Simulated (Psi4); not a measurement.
# AgBr (silver bromide) at 5 levels

Aim: a comparison of 5 runs (M06-L/def2-TZVPPD, PBE/def2-TZVPPD, TPSS/def2-TZVPPD, r2SCAN/def2-TZVPPD, revPBE/def2-TZVPPD) of AgBr (silver bromide). 

The results are computed with Psi4 1.11.

1 further run of the same task is left out (it didn't finish).

**1. Starting point**

AgBr has 2 atoms, charge 0, and is taken as a singlet. As SMILES, `[Br][Ag]`. The Br1–Ag2 distance was set to 2.770 Å, away from the relaxed value.

Bond lengths: Br1–Ag2 2.770 Å.

**2. Energy and gradient at M06-L/def2-TZVPPD (core potential) (run 1)**

Input file agbr.py:

```python
import psi4

psi4.set_memory('1600 MB')
psi4.set_num_threads(1)
psi4.core.set_output_file('output.dat', False)

molecule = psi4.geometry("""
0 1
Br
Ag 1 2.77
symmetry c1
""")

options = {'basis': 'def2-TZVPPD', 'puream': True, 'e_convergence': 1e-09, 'd_convergence': 1e-08, 'scf_type': 'pk', 'dft_radial_points': 99, 'dft_spherical_points': 590}
psi4.set_options(options)

E, wfn = psi4.gradient("M06-L", return_wfn=True)
print('gradient / Eh bohr^-1')
print(E.np.round(6))
print(f'energy = {wfn.energy():.10f} Eh')
```

The run is started by

```sh
$ python agbr.py
```

output.dat:

```text
[...]
  Running in c1 symmetry.
[...]
  Nuclear repulsion =  127.040738301642605
[...]
  Multiplicity = 1
[...]
  Nalpha       = 27
  Nbeta        = 27
[...]
    Number of basis functions: 113
[...]
   @RKS iter   1: -2720.66832654439122   -1.33864e+00   1.49221e-02 ADIIS/DIIS
[...]
   @RKS iter  14: -2721.18388247205849   -6.82121e-12   2.63966e-09 DIIS
[...]
  @RKS Final Energy: -2721.18388247205849
   => Energetics <=
    Nuclear Repulsion Energy =            127.0407383016426053
    One-Electron Energy =               -4099.3621367670393738
    Two-Electron Energy =                1356.6992882858523899
    DFT Exchange-Correlation Energy =    -105.5617722925139645
    Empirical Dispersion Energy =           0.0000000000000000
    VV10 Nonlocal Energy =                  0.0000000000000000
    Total Energy =                      -2721.1838824720584853
[...]
 Multipole Moments:
 ------------------------------------------------------------------------------------
     Multipole            Electronic (a.u.)      Nuclear  (a.u.)        Total (a.u.)
 ------------------------------------------------------------------------------------
 L = 1.  Multiply by 2.5417464519 to convert [e a0] to [Debye]
 Dipole X            :          0.0000001            0.0000000            0.0000001
 Dipole Y            :         -0.0000003            0.0000000           -0.0000003
 Dipole Z            :         65.6482204          -63.1623507            2.4858697
 Magnitude           :                                                    2.4858697
[...]
  -Total Gradient:
     Atom            X                  Y                   Z
    ------   -----------------  -----------------  -----------------
       1       -0.000000000324     0.000000000618    -0.030562726708
       2        0.000000000343    -0.000000000657     0.030435772151
[...]
```

Standard output:

```text
gradient / Eh bohr^-1
[[-0.        0.       -0.030563]
 [ 0.       -0.        0.030436]]
energy = -2721.1838824721 Eh
```

It took 39 s on 1 thread of Intel Xeon Platinum 8259CL at 2.50GHz (Skylake/Cascade Lake), shared host; peak memory 0.68 GiB.

**3. The energy at PBE/def2-TZVPPD (core potential) (run 2)**

Input file job.dat:

```
memory 1.6 GB

molecule mol {
  0 1
  Br
  Ag 1 R2

  R2 = 2.77
  symmetry c1
}

set basis def2-TZVPPD
set puream true
set e_convergence 1e-09
set d_convergence 1e-08
set scf_type pk
set dft_radial_points 99
set dft_spherical_points 590

result, w = energy('pbe', return_wfn=True)
oeprop(w, 'DIPOLE', 'MULLIKEN_CHARGES', 'WIBERG_LOWDIN_INDICES')
```

The run is started by

```sh
$ psi4 -i job.dat -o job.out -n 1
```

job.out:

```text
[...]
    !!!  WARNING: ECP capability is in beta. Please check occupations closely.  !!!
[...]
  Running in c1 symmetry.
[...]
  Nuclear repulsion =  127.040738301642605
[...]
  Multiplicity = 1
[...]
  Nalpha       = 27
  Nbeta        = 27
[...]
    Number of basis functions: 113
[...]
   @RKS iter   1: -2720.24898868511536   -1.24786e+00   1.52708e-02 ADIIS/DIIS
[...]
   @RKS iter  13: -2720.79848515202139    0.00000e+00   3.16613e-09 DIIS
[...]
  @RKS Final Energy: -2720.79848515202139
   => Energetics <=
    Nuclear Repulsion Energy =            127.0407383016426053
    One-Electron Energy =               -4097.6752250642630315
    Two-Electron Energy =                1354.8723043729703477
    DFT Exchange-Correlation Energy =    -105.0363027623715908
    Empirical Dispersion Energy =           0.0000000000000000
    VV10 Nonlocal Energy =                  0.0000000000000000
    Total Energy =                      -2720.7984851520213851
[...]
 Multipole Moments:
 ------------------------------------------------------------------------------------
     Multipole            Electronic (a.u.)      Nuclear  (a.u.)        Total (a.u.)
 ------------------------------------------------------------------------------------
 L = 1.  Multiply by 2.5417464519 to convert [e a0] to [Debye]
 Dipole X            :         -0.0000000            0.0000000           -0.0000000
 Dipole Y            :          0.0000003            0.0000000            0.0000003
 Dipole Z            :         65.4026195          -63.1623507            2.2402688
 Magnitude           :                                                    2.2402688
[...]
```

Wall time 13 s (1 thread of Intel Xeon Platinum 8259CL at 2.50GHz (Skylake/Cascade Lake), shared host); peak memory 0.66 GiB.

**4. Energy and forces at TPSS/def2-TZVPPD (core potential) (run 3)**

Input file job.py:

```python
import psi4

psi4.set_memory('1600 MB')
psi4.set_num_threads(1)
psi4.set_output_file('run.log', False)

m = psi4.geometry("""
0 1
Br     2.54653067    -0.94937384     1.27407225
Ag    -1.90956825     0.62965674    -0.97320895
units au
symmetry c1
""")

psi4.set_options({
    'reference': 'rks',
    'puream': True,
    'e_convergence': 1e-09,
    'd_convergence': 1e-08,
    'scf_type': 'pk',
    'dft_radial_points': 99,
    'dft_spherical_points': 590,
})

e, wfn = psi4.gradient("tpss/def2-TZVPPD", molecule=m, return_wfn=True)
psi4.oeprop(wfn, "MULLIKEN_CHARGES", "WIBERG_LOWDIN_INDICES", "DIPOLE", title="TPSS")
print('gradient / Eh bohr^-1')
print(e.np.round(6))
print(f'energy = {wfn.energy():.10f} Eh')
```

The run is started by

```sh
$ python job.py
```

run.log:

```text
[...]
  Running in c1 symmetry.
[...]
  Nuclear repulsion =  127.040727589088547
[...]
  Multiplicity = 1
[...]
  Nalpha       = 27
  Nbeta        = 27
[...]
    Number of basis functions: 113
[...]
   @RKS iter   1: -2720.49119921997772   -1.26423e+00   1.50452e-02 ADIIS/DIIS
[...]
   @RKS iter  12: -2721.02377181241900   -2.59206e-11   8.91003e-09 DIIS
[...]
  @RKS Final Energy: -2721.02377181241900
   => Energetics <=
    Nuclear Repulsion Energy =            127.0407275890885472
    One-Electron Energy =               -4097.8314875698260948
    Two-Electron Energy =                1355.0373627616972954
    DFT Exchange-Correlation Energy =    -105.2703745933787047
    Empirical Dispersion Energy =           0.0000000000000000
    VV10 Nonlocal Energy =                  0.0000000000000000
    Total Energy =                      -2721.0237718124189996
[...]
  -Total Gradient:
     Atom            X                  Y                   Z
    ------   -----------------  -----------------  -----------------
       1        0.000000000020    -0.000000000017     0.031806183228
       2       -0.000000000026     0.000000000021    -0.031793925765
[...]
 Multipole Moments:
 ------------------------------------------------------------------------------------
     Multipole            Electronic (a.u.)      Nuclear  (a.u.)        Total (a.u.)
 ------------------------------------------------------------------------------------
 L = 1.  Multiply by 2.5417464519 to convert [e a0] to [Debye]
 Dipole X            :          0.0000015           -0.0000000            0.0000015
 Dipole Y            :         -0.0000012            0.0000000           -0.0000012
 Dipole Z            :        -65.5549941           63.1623560           -2.3926381
 Magnitude           :                                                    2.3926381
[...]
```

The script printed:

```text
gradient / Eh bohr^-1
[[ 0.       -0.        0.031806]
 [-0.        0.       -0.031794]]
energy = -2721.0237718124 Eh
```

Run time: 43 s. Hardware: 1 thread of Intel Xeon Platinum 8259CL at 2.50GHz (Skylake/Cascade Lake), shared host; peak memory 0.68 GiB.

Run 4 isn't shown in full; the table further down has it.

**5. Energy and forces at revPBE/def2-TZVPPD (core potential) (run 5)**

Input file calc.in:

```
memory 1600 MB

molecule {
  0 1
  Br
  Ag 1 2.77
  symmetry c1
  no_reorient
  no_com
}

set globals {
  basis def2-TZVPPD
  reference rks
  puream true
  e_convergence 1e-09
  d_convergence 1e-08
  scf_type pk
  dft_radial_points 99
  dft_spherical_points 590
}

gradient("revpbe")
```

The run is started by

```sh
$ psi4 calc.in calc.out -n 1
```

calc.out:

```text
[...]
  Running in c1 symmetry.
[...]
  Nuclear repulsion =  127.040738301642605
[...]
  Multiplicity = 1
[...]
  Nalpha       = 27
  Nbeta        = 27
[...]
    Number of basis functions: 113
[...]
   @RKS iter   1: -2720.46565755670508   -1.24994e+00   1.52538e-02 DIIS/ADIIS
[...]
   @RKS iter  12: -2721.01310007722395   -1.81444e-10   7.40973e-09 DIIS
[...]
  @RKS Final Energy: -2721.01310007722395
   => Energetics <=
    Nuclear Repulsion Energy =            127.0407383016426053
    One-Electron Energy =               -4097.8676013917684031
    Two-Electron Energy =                1355.0813407901925984
    DFT Exchange-Correlation Energy =    -105.2675777772907395
    Empirical Dispersion Energy =           0.0000000000000000
    VV10 Nonlocal Energy =                  0.0000000000000000
    Total Energy =                      -2721.0131000772239531
[...]
 Multipole Moments:
 ------------------------------------------------------------------------------------
     Multipole            Electronic (a.u.)      Nuclear  (a.u.)        Total (a.u.)
 ------------------------------------------------------------------------------------
 L = 1.  Multiply by 2.5417464519 to convert [e a0] to [Debye]
 Dipole X            :          0.0000001            0.0000000            0.0000001
 Dipole Y            :         -0.0000011            0.0000000           -0.0000011
 Dipole Z            :         65.4522368          -63.1623507            2.2898861
 Magnitude           :                                                    2.2898861
[...]
  -Total Gradient:
     Atom            X                  Y                   Z
    ------   -----------------  -----------------  -----------------
       1        0.000000000027    -0.000000000316    -0.028981525924
       2       -0.000000000030     0.000000000317     0.028962317264
[...]
```

Run time: 28 s. Hardware: 1 thread of Intel Xeon Platinum 8259CL at 2.50GHz (Skylake/Cascade Lake), shared host; peak memory 0.66 GiB.

**6. The series**

```tsv
run	level	task	energy (Eh)	dipole moment (D)	HOMO energy (eV)	LUMO energy (eV)	wall time
1	M06-L/def2-TZVPPD (core potential)	gradient	-2721.183882	6.32	-5.95	-3.85	39 s
2	PBE/def2-TZVPPD (core potential)	energy	-2720.798485	5.69	-6.00	-4.53	13 s
3	TPSS/def2-TZVPPD (core potential)	gradient	-2721.023772	6.08	-5.99	-4.33	43 s
4	r2SCAN/def2-TZVPPD (core potential)	energy	-2721.204015	6.31	-6.14	-4.30	22 s
5	revPBE/def2-TZVPPD (core potential)	gradient	-2721.013100	5.82	-5.91	-4.42	28 s
```

**7. Summary of results**

| quantity | value |
| --- | --- |
| run 5: total energy | -2721.01310 Eh |
| run 5: dipole moment | 5.82 D |
| run 5: HOMO energy | -5.91 eV |
| run 5: LUMO energy | -4.42 eV |
| run 5: HOMO–LUMO gap | 1.50 eV |
| run 5: largest force on an atom | 1.490 eV/Å |

The dipole moment (its size) runs from 5.69 D (PBE/def2-TZVPPD) to 6.32 D (M06-L/def2-TZVPPD). The HOMO–LUMO gap runs from 1.47 eV (PBE/def2-TZVPPD) to 2.10 eV (M06-L/def2-TZVPPD). Totals of different functionals can't be ranked against each other. All runs together took 2.4 min, the longest 43 s.
